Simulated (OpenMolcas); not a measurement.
# MoCl4O (SMILES O=[Mo](Cl)(Cl)(Cl)Cl): a chain of runs

Wanted: a series of 8 runs (HF/ANO-RCC-MB, CASSCF(4,5)/ANO-RCC-VDZ, PC-NEVPT2(4,5)/ANO-RCC-VDZ, CASPT2(4,5)/ANO-RCC-VDZ, CASPT2[IPEA 0](4,5)/ANO-RCC-VDZ, MC-PDFT[ftPBE](4,5)/ANO-RCC-VDZ) of Cl4MoO. 

The results are computed with OpenMolcas 26.06.

**1. The structure to begin with**

MoCl4O: 6 atoms, total charge 0, spin state singlet. SMILES: `O=[Mo](Cl)(Cl)(Cl)Cl`. Geometry: relaxed at PBE0-D4/def2-TZVP.

Bond lengths: O1–Mo2 1.667 Å, Mo2–Cl3 2.233 Å, Mo2–Cl4 2.233 Å, Mo2–Cl5 2.374 Å, Mo2–Cl6 2.233 Å. Angles: O1–Mo2–Cl3 92.8°, O1–Mo2–Cl4 92.8°, O1–Mo2–Cl5 179.9°, O1–Mo2–Cl6 92.7°, Cl3–Mo2–Cl4 119.7°, Cl3–Mo2–Cl5 87.3°, Cl3–Mo2–Cl6 119.8°, Cl4–Mo2–Cl5 87.3°, Cl4–Mo2–Cl6 119.8°, Cl5–Mo2–Cl6 87.2°.

**2. The energy at HF/ANO-RCC-MB (DKH2) (run 1)**

Contents of step1.input:

```
* Cl4MoO Hartree-Fock
>>> EXPORT MOLCAS_PRINT=2
&gateway
coord
6
angstrom
O       -0.647300      -1.552840       0.739910
Mo      -0.060260      -0.144860       0.068810
Cl       2.064980      -0.754570       0.382320
Cl      -1.047850      -0.541190      -1.894310
Cl       0.775250       1.861870      -0.884910
Cl      -1.084830       1.131590       1.588170
basis = ANO-RCC-MB
group = NoSym
&seward
&scf
prorbitals = 1
```

Started as:

```
export MOLCAS_MEM=1860
pymolcas step1.input > step1.log
```

What it wrote, cut to the lines that bear on the results:

```text
--- Start Module: gateway ---
[...]
--- Stop Module: gateway /rc=_RC_ALL_IS_WELL_ ---
--- Start Module: seward ---
[...]
      Basis functions           68
--- Stop Module: seward /rc=_RC_ALL_IS_WELL_ ---
[...]
--- Start Module: scf ---
[...]
       Convergence after  14 Iterations
[...]
::    Total SCF energy                              -5964.1143869298
[...]
      Total spin, S                                     0.0000000000
[...]
      Total electronic charge=  118.000000
      Total            charge=   -0.000000
[...]
      Dipole Moment (debye):
      Origin of the operator (angstrom)=    0.0335    0.0802   -0.0383
                   X= -7.3033E-01               Y= -1.7575E+00               Z=  8.3202E-01           Total=  2.0771E+00
      Quadrupole Moment (debye*angstrom):
[...]
--- Stop Module: scf /rc=_RC_ALL_IS_WELL_ ---
[...]
```

Run time: 18 s. Hardware: 1 thread of AMD EPYC 7R43 (Zen 3), shared host; peak memory 0.46 GiB.

**3. The vertical excitations at CASSCF(4,5)/ANO-RCC-VDZ (DKH2, RICD fitting, 6 states averaged) (run 2)**

Contents of step2.input:

```
&GATEWAY
 Coord
 6
 angstrom
 O       -0.647300      -1.552840       0.739910
 Mo      -0.060260      -0.144860       0.068810
 Cl       2.064980      -0.754570       0.382320
 Cl      -1.047850      -0.541190      -1.894310
 Cl       0.775250       1.861870      -0.884910
 Cl      -1.084830       1.131590       1.588170
 Basis=ANO-RCC-MB
 Group=NoSym

&SEWARD

&RASSCF
 FileOrb=$CurrDir/step1.ScfOrb
 Spin=1
 Nactel=4 0 0
 Inactive=57
 Ras2=5
 CIRoot=6 6 1
 OrbListing=Nothing
>>> COPY $Project.RunFile RUNFIL1
>>> COPY $Project.RasOrb INPORB

&GATEWAY
 Coord
 6
 angstrom
 O       -0.647300      -1.552840       0.739910
 Mo      -0.060260      -0.144860       0.068810
 Cl       2.064980      -0.754570       0.382320
 Cl      -1.047850      -0.541190      -1.894310
 Cl       0.775250       1.861870      -0.884910
 Cl      -1.084830       1.131590       1.588170
 Basis=ANO-RCC-VDZ
 Group=NoSym
 RICD

&SEWARD
>>> COPY $Project.RunFile RUNFIL2

&EXPBAS

&RASSCF
 FileOrb=$Project.ExpOrb
 Spin=1
 Nactel=4 0 0
 Inactive=57
 Ras2=5
 CIRoot=6 6 1
 OrbListing=NoCore
 OrbAppear=Compact
```

Started as:

```
export MOLCAS_MEM=1860
pymolcas step2.input > step2.log
```

What it wrote:

```text
--- Start Module: gateway ---

                                              &GATEWAY

                       available to each process: 1.9 GB of memory, 1 thread

++    Symmetry information:
      ---------------------

                    Character Table for C1

                             E
                    a        1  x, y, xy, Rz, z, xz, Ry, yz, Rx, I
--

++    Basis set information:
      ----------------------

      Basis set label: O.ANO-RCC...2S1P.

      Electronic valence basis set:
      ------------------
      Associated Effective Charge   8.000000 au
      Associated Actual Charge      8.000000 au
      Nuclear Model: Point charge

      Shell  nPrim  nBasis  Cartesian Spherical Contaminant
         s      14       2        X
         p       9       1        X

      Basis set label: MO.ANO-RCC...5S4P2D.

      Electronic valence basis set:
      ------------------
      Associated Effective Charge  42.000000 au
      Associated Actual Charge     42.000000 au
      Nuclear Model: Point charge

      Shell  nPrim  nBasis  Cartesian Spherical Contaminant
         s      21       5        X
         p      18       4        X
         d      13       2                 X

      Basis set label: CL.ANO-RCC...3S2P.

      Electronic valence basis set:
      ------------------
      Associated Effective Charge  17.000000 au
      Associated Actual Charge     17.000000 au
      Nuclear Model: Point charge

      Shell  nPrim  nBasis  Cartesian Spherical Contaminant
         s      17       3        X
         p      12       2        X
--

++    Molecular structure info:
      -------------------------

                    ************************************************
                    **** Cartesian Coordinates / bohr, angstrom ****
                    ************************************************

     Center  Label                x              y              z                     x              y              z
        1      O1              -1.223220      -2.934442       1.398227             -0.647300      -1.552840       0.739910
        2      MO2             -0.113875      -0.273746       0.130032             -0.060260      -0.144860       0.068810
        3      CL3              3.902247      -1.425931       0.722480              2.064980      -0.754570       0.382320
        4      CL4             -1.980150      -1.022701      -3.579727             -1.047850      -0.541190      -1.894310
        5      CL5              1.465010       3.518424      -1.672238              0.775250       1.861870      -0.884910
        6      CL6             -2.050032       2.138395       3.001206             -1.084830       1.131590       1.588170

                    ***************************************
                    *    InterNuclear Distances / bohr    *
                    ***************************************

               1 O1            2 MO2           3 CL3           4 CL4           5 CL5           6 CL6
    1 O1       0.000000
    2 MO2      3.149329        0.000000
    3 CL3      5.385411        4.219924        0.000000
    4 CL4      5.385882        4.219743        7.298915        0.000000
    5 CL5      7.635039        4.485712        6.010112        6.010779        0.000000
    6 CL6      5.383943        4.220281        7.302508        7.301102        6.008417        0.000000

                    *******************************************
                    *    InterNuclear Distances / angstrom    *
                    *******************************************

               1 O1            2 MO2           3 CL3           4 CL4           5 CL5           6 CL6
    1 O1       0.000000
    2 MO2      1.666553        0.000000
    3 CL3      2.849837        2.233088        0.000000
    4 CL4      2.850086        2.232992        3.862420        0.000000
    5 CL5      4.040289        2.373736        3.180414        3.180767        0.000000
    6 CL6      2.849060        2.233276        3.864321        3.863577        3.179517        0.000000
--

            Nuclear Potential Energy           1130.04260783 au

--- Stop Module: gateway /rc=_RC_ALL_IS_WELL_ ---

--- Start Module: seward ---

                                              &SEWARD

                       available to each process: 1.9 GB of memory, 1 thread

               SEWARD will generate:
                  Multipole Moment integrals up to order  2
                  Kinetic Energy integrals
                  Nuclear Attraction integrals (point charge)
                  One-Electron Hamiltonian integrals
                  Velocity integrals
                  Relativistic Douglas-Kroll-Hess integrals:
                    - Parametrization         : EXP
                    - DKH order of Hamiltonian: 2
                    - DKH order of Properties : 0
                         - multipole moment operators
                         - electric potential operators
                         - contact operators
                  Orbital angular momentum around (  0.0632   0.1515  -0.0723 )
                  Velocity quadrupole around (  0.0632   0.1515  -0.0723 )
                  Atomic mean-field integrals
                  Two-Electron Repulsion integrals

                   Integrals are discarded if absolute value <: 1.00E-14
                   Integral cutoff threshold is set to       <: 1.00E-16

            Nuclear Potential Energy           1130.04260783 au

      Basis set specifications :
      Symmetry species         a
      Basis functions           68

--- Stop Module: seward /rc=_RC_ALL_IS_WELL_ ---
--- Module seward spent 13 seconds ---

--- Start Module: rasscf ---

[... 61 lines left out ...]
      weights                                0.167 0.167 0.167 0.167 0.167 0.167
[... 38 lines left out ...]
      Convergence after 23 iterations
[... 10 lines left out ...]
      printout of CI-coefficients larger than  0.05 for root  1
[... 1 line left out ...]
      conf/sym  11111     Coeff  Weight
[... 7 lines left out ...]
      energy=   -5964.090295
[... 6 lines left out ...]
      printout of CI-coefficients larger than  0.05 for root  3
[... 1 line left out ...]
      conf/sym  11111     Coeff  Weight
[... 7 lines left out ...]
      energy=   -5964.087905
[... 5 lines left out ...]
      printout of CI-coefficients larger than  0.05 for root  5
[... 1 line left out ...]
      conf/sym  11111     Coeff  Weight
[... 7 lines left out ...]
      energy=   -5964.058740
[... 5 lines left out ...]
      Natural orbitals and occupation numbers for root  1
[... 5 lines left out ...]
      Natural orbitals and occupation numbers for root  3
[... 5 lines left out ...]
      Natural orbitals and occupation numbers for root  5
[... 6 lines left out ...]
      *                                                    Final results                                                     *
[... 6 lines left out ...]
      RASSCF energy for state  6                  -5964.05874043
[... 12 lines left out ...]
::    RASSCF root number  1 Total energy:  -5964.12843023
[... 1 line left out ...]
::    RASSCF root number  3 Total energy:  -5964.08908345
[... 1 line left out ...]
::    RASSCF root number  5 Total energy:  -5964.06006936
[... 1 line left out ...]
      Von Neumann Entropy (Root   1) =  0.92569
[... 117 lines left out ...]
      Von Neumann Entropy (Root   2) =  1.00238
[... 118 lines left out ...]
      Von Neumann Entropy (Root   3) =  1.62225
[... 117 lines left out ...]
      Von Neumann Entropy (Root   4) =  1.00292
[... 117 lines left out ...]
      Von Neumann Entropy (Root   5) =  1.06553
[... 118 lines left out ...]
      Von Neumann Entropy (Root   6) =  1.00386
[... 120 lines left out ...]
      Natural orbitals for root   1 are written to the RASORB.1 file
[... 1 line left out ...]
      Natural orbitals for root   3 are written to the RASORB.3 file
[... 1 line left out ...]
      Natural orbitals for root   5 are written to the RASORB.5 file
[... 1 line left out ...]
      Spin density orbitals for root   1 are written to the SPDORB.1 file
[... 1 line left out ...]
      Spin density orbitals for root   3 are written to the SPDORB.3 file
[... 1 line left out ...]
      Spin density orbitals for root   5 are written to the SPDORB.5 file
[... 193 lines left out ...]
      Nuclear repulsion energy = 1130.04260783
[... 68 lines left out ...]
                                         RASSCF iterations: Energy and convergence statistics
[... 18 lines left out ...]
      Note: transformation to natural orbitals
[... 3 lines left out ...]
      energy=   -5964.209572
[... 7 lines left out ...]
      printout of CI-coefficients larger than  0.05 for root  2
[... 1 line left out ...]
      conf/sym  11111     Coeff  Weight
[... 7 lines left out ...]
      energy=   -5964.174713
[... 7 lines left out ...]
      printout of CI-coefficients larger than  0.05 for root  4
[... 1 line left out ...]
      conf/sym  11111     Coeff  Weight
[... 6 lines left out ...]
      energy=   -5964.148014
[... 7 lines left out ...]
      printout of CI-coefficients larger than  0.05 for root  6
[... 1 line left out ...]
      conf/sym  11111     Coeff  Weight
[... 7 lines left out ...]
      Natural orbitals and occupation numbers for root  2
[... 5 lines left out ...]
      Natural orbitals and occupation numbers for root  4
[... 5 lines left out ...]
      Natural orbitals and occupation numbers for root  6
[... 6 lines left out ...]
++    Final optimization conditions:
[... 13 lines left out ...]
      Final state energy(ies):
[... 3 lines left out ...]
::    RASSCF root number  2 Total energy:  -5964.17533633
[... 1 line left out ...]
::    RASSCF root number  4 Total energy:  -5964.17388887
[... 1 line left out ...]
::    RASSCF root number  6 Total energy:  -5964.14682031
[... 116 lines left out ...]
      Dipole Moment (debye):
[... 117 lines left out ...]
      Dipole Moment (debye):
[... 119 lines left out ...]
      Dipole Moment (debye):
[... 117 lines left out ...]
      Dipole Moment (debye):
[... 118 lines left out ...]
      Dipole Moment (debye):
[... 87 lines left out ...]
--

      Von Neumann Entropy (Root   6) =  1.00298

      Mulliken population analysis for root number:  6
      -----------------------------------------------

++    Molecular charges:
      ------------------

      Mulliken charges per centre and basis function type
      ---------------------------------------------------

                O1      MO2     CL3     CL4     CL5     CL6
      1s       2.0001  2.0000  2.0000  2.0000  2.0000  2.0000
      2s       1.9503  2.0000  1.9995  1.9995  1.9996  1.9995
      2px      1.4630  2.0000  2.0000  2.0000  2.0000  2.0000
[... 35 lines of this table left out ...]
      N-E     -0.3817  0.6189 -0.1734 -0.1536  0.3091 -0.2193

      Total electronic charge=  118.000000

      Total            charge=   -0.000000
--

      Expectation values of various properties for root number:  6
      -----------------------------------------------------------

++    Molecular properties:
      ---------------------

      Charge (e):
                      =   -0.0000
      Dipole Moment (debye):
      Origin of the operator (angstrom)=    0.0335    0.0802   -0.0383
                   X=  1.9445E+00               Y=  4.2377E+00               Z= -2.4757E+00           Total=  5.2791E+00
      Quadrupole Moment (debye*angstrom):
      Origin of the operator (angstrom)=    0.0335    0.0802   -0.0383
                  XX= -8.8161E+01              XY=  2.1915E+00              XZ=  1.1826E+00              YY= -8.6255E+01
                  YZ= -2.3317E+00              ZZ= -8.8170E+01
      In traceless form (debye*angstrom)
                  XX= -9.4833E-01              XY=  3.2872E+00              XZ=  1.7739E+00              YY=  1.9104E+00
                  YZ= -3.4975E+00              ZZ= -9.6205E-01
--

      LoProp population analysis for root number:  6
      -----------------------------------------------

++    LoProp analysis:
      ----------------

++    Static properties:
      ------------------

      LoProp Charges per center

                   O1       MO2      CL3      CL4      CL5      CL6
      Nuclear      8.0000  42.0000  17.0000  17.0000  17.0000  17.0000
      Electronic  -8.4470 -40.5927 -17.3651 -17.3424 -16.8347 -17.4182

      Total       -0.4470   1.4073  -0.3651  -0.3424   0.1653  -0.4182
--

      Natural Bond Order analysis for root number:  6

++    Natural Bond Order analysis
      ---------------------------
      Based on LoProp computed density
      -------------------------------------------------------------------------------------
      Atom A       Atom B       Bond Order
      -------------------------------------------------------------------------------------
      NBO located      0.999 non-bonded electrons on atom O1
      NBO located      0.917 non-bonded electrons on atom MO2
      NBO located      0.970 non-bonded electrons on atom MO2
      NBO located      0.982 non-bonded electrons on atom MO2
      NBO located      0.985 non-bonded electrons on atom MO2
      NBO located      0.998 non-bonded electrons on atom MO2
      NBO located      0.999 non-bonded electrons on atom MO2
      NBO located      1.000 non-bonded electrons on atom MO2
      NBO located      1.000 non-bonded electrons on atom MO2
      NBO located      1.000 non-bonded electrons on atom MO2
      NBO located      1.000 non-bonded electrons on atom MO2
      NBO located      1.000 non-bonded electrons on atom MO2
      NBO located      1.000 non-bonded electrons on atom MO2
      NBO located      1.000 non-bonded electrons on atom MO2
      NBO located      1.000 non-bonded electrons on atom MO2
      NBO located      1.000 non-bonded electrons on atom MO2
      NBO located      1.000 non-bonded electrons on atom MO2
      NBO located      1.000 non-bonded electrons on atom MO2
      NBO located      1.000 non-bonded electrons on atom MO2
      NBO located      1.000 non-bonded electrons on atom MO2
      NBO located      0.930 non-bonded electrons on atom CL3
      NBO located      0.998 non-bonded electrons on atom CL3
      NBO located      1.000 non-bonded electrons on atom CL3
      NBO located      1.000 non-bonded electrons on atom CL3
      NBO located      1.000 non-bonded electrons on atom CL3
      NBO located      1.000 non-bonded electrons on atom CL3
      NBO located      1.000 non-bonded electrons on atom CL3
      NBO located      0.948 non-bonded electrons on atom CL4
      NBO located      1.015 non-bonded electrons on atom CL4
      NBO located      0.998 non-bonded electrons on atom CL4
      NBO located      1.000 non-bonded electrons on atom CL4
      NBO located      1.000 non-bonded electrons on atom CL4
      NBO located      1.000 non-bonded electrons on atom CL4
      NBO located      1.000 non-bonded electrons on atom CL4
      NBO located      0.998 non-bonded electrons on atom CL5
      NBO located      1.000 non-bonded electrons on atom CL5
      NBO located      1.000 non-bonded electrons on atom CL5
      NBO located      1.000 non-bonded electrons on atom CL5
      NBO located      1.000 non-bonded electrons on atom CL5
      NBO located      0.946 non-bonded electrons on atom CL6
      NBO located      1.010 non-bonded electrons on atom CL6
      NBO located      0.998 non-bonded electrons on atom CL6
      NBO located      1.000 non-bonded electrons on atom CL6
      NBO located      1.000 non-bonded electrons on atom CL6
      NBO located      1.000 non-bonded electrons on atom CL6
      NBO located      1.000 non-bonded electrons on atom CL6
      The remaining   13.989 electrons are to be considered as diffuse
--

--

      Average orbitals are written to the RASORB file
      Natural orbitals for root   1 are written to the RASORB.1 file
      Natural orbitals for root   2 are written to the RASORB.2 file
      Natural orbitals for root   3 are written to the RASORB.3 file
      Natural orbitals for root   4 are written to the RASORB.4 file
      Natural orbitals for root   5 are written to the RASORB.5 file
      Natural orbitals for root   6 are written to the RASORB.6 file
      Spin density orbitals for root   1 are written to the SPDORB.1 file
      Spin density orbitals for root   2 are written to the SPDORB.2 file
      Spin density orbitals for root   3 are written to the SPDORB.3 file
      Spin density orbitals for root   4 are written to the SPDORB.4 file
      Spin density orbitals for root   5 are written to the SPDORB.5 file
      Spin density orbitals for root   6 are written to the SPDORB.6 file

--- Stop Module: rasscf /rc=_RC_ALL_IS_WELL_ ---
           step2.LoProp.molden step2.RasOrb step2.RasOrb.1 step2.RasOrb.2 step2.RasOrb.3 step2.RasOrb.4 step2.RasOrb.5 step2.RasOrb.6 step2.rasscf.h5 step2.SpdOrb.1 step2.SpdOrb.2
           step2.SpdOrb.3 step2.SpdOrb.4 step2.SpdOrb.5 step2.SpdOrb.6 xmldump
--- Module rasscf spent 16 seconds ---

.##################.
.# Happy landing! #.
.##################.

    Timing: Wall=49.88 User=44.44 System=4.95
```

It took 50 s on 1 thread of AMD EPYC 7R43 (Zen 3), shared host; peak memory 0.46 GiB.

The roots found:

| excited state | energy (eV) |
| --- | --- |
| 1 | 0.932 |
| 2 | 0.949 |
| 3 | 0.971 |
| 4 | 1.675 |
| 5 | 1.708 |

Runs 3 to 7 aren't shown in full; the table further down has their settings and results.

(Continued in part 2 of 2.)
